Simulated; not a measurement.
# ZrTl2: one candidate structure

Where does ZrTl2 go from the start given, CaC2 type (I4/mmm, No. 139)?

Computed with an electronic-structure code (DFT PBE, scalar-relativistic, plane waves, PAW, unless a step's input says otherwise).

1 further run of the same task is left out (it didn't finish).

**1. Starting point**

Symmetry: I4/mmm, No. 139, tetragonal system. The conventional cell has a = 4.572 Å, b = 4.572 Å, c = 7.499 Å, α = 90.00°, β = 90.00°, γ = 90.00°. Zr (site symmetry 4/mmm) has 10 Tl at 3.05 to 3.31 Å as nearest neighbours. Tl (site symmetry 4mm) is surrounded by 1 Tl at 1.39 Å.

Structure file:

```cif
data_structure
_symmetry_space_group_name_H-M 'P 1'
_symmetry_Int_Tables_number 1
_cell_length_a 4.9508
_cell_length_b 4.9508
_cell_length_c 4.9508
_cell_angle_alpha 124.999
_cell_angle_beta 124.999
_cell_angle_gamma 81.541
_cell_volume 78.38
loop_
_atom_site_label
_atom_site_type_symbol
_atom_site_fract_x
_atom_site_fract_y
_atom_site_fract_z
_atom_site_occupancy
Zr1 Zr 0.00000 0.00000 0.00000 1
Tl1 Tl 0.59300 0.59300 0.00000 1
Tl2 Tl 0.40700 0.40700 0.00000 1
```

**2. A first look at the start**

Input file input.yaml:

```yaml
crystal:
  lattice:
    - [-2.2860983287, 2.2860983287, 3.7494363335]
    - [2.2860983287, -2.2860983287, 3.7494363335]
    - [2.2860983287, 2.2860983287, -3.7494363335]
  atoms:
    - { symbol: Zr, position: [0.0, 0.0, 0.0] }
    - { symbol: Tl, position: [0.593, 0.593, 0.0] }
    - { symbol: Tl, position: [0.407, 0.407, 0.0] }
basis:
  ecutwfc: 420
kpoints:
  mp_grid: { grid: [6, 6, 6] }
hamiltonian:
  xc: pbe
scf:
  occupations: { method: gaussian, width: 0.1 }
  lower_state_search: "off"
output:
  forces: true
  stress: true
  eigenvalues: true
```

Started as:

```bash
$ dft run input.yaml --threads 1 --pin off --max-ram 2560MiB --backend cpu --events-out ev --progress --plain --runs-dir out
```

Output (excerpt; [...] marks lines left out):

```text
[...]
SCF converged after 9 iterations
Free energy (F): -27001.705188 eV
[...]
E sigma→0 (E₀):  -27001.692311 eV
Entropy (-TS):   -0.025753 eV (-8.584 meV/atom)
Fermi energy:    12.487784 eV
[...]
--- Forces (eV/Å), atoms counted from 1 ---
  atom   1  Zr    -0.00000000     0.00000000     0.00000000
  atom   2  Tl     0.00000000     0.00000000   247.31835145
  atom   3  Tl     0.00000000    -0.00000000  -247.31835145
[...]
--- Stress (GPa, compression-positive) ---
       -4.096117       0.000000      -0.000000
        0.000000      -4.096117      -0.000000
        0.000000       0.000000     707.452900
  P = ⅓ Tr σ = 233.0869 GPa (2330.869 kbar)
--- Band table (eV; the first three rows and the last of 30) ---
  k-point 0: bands = ["-37.5735", "-15.6314", "-15.6314", "-15.4871", "-12.7348", "-12.7348", "-11.6718", "-5.3749", "-5.2983", "-0.3521", "-0.3064", "1.8226", "2.6514", "3.4187", "3.4187", "11.2013", "11.6060", "11.9654", "12.2480", "12.2480", "12.3317", "12.3317", "12.8302"]
[...]
```

Run time: 4.2 s. Hardware: 1 thread of Intel Xeon Platinum 8488C (Sapphire Rapids), shared host; peak memory 0.41 GiB.

The probe gives pressure 233.1 GPa, largest force 247.32 eV/Å, gap on this mesh none (metal). Stress or forces are large, so a loose relaxation on a coarse mesh comes first.

(Continued in part 2 of 3.)
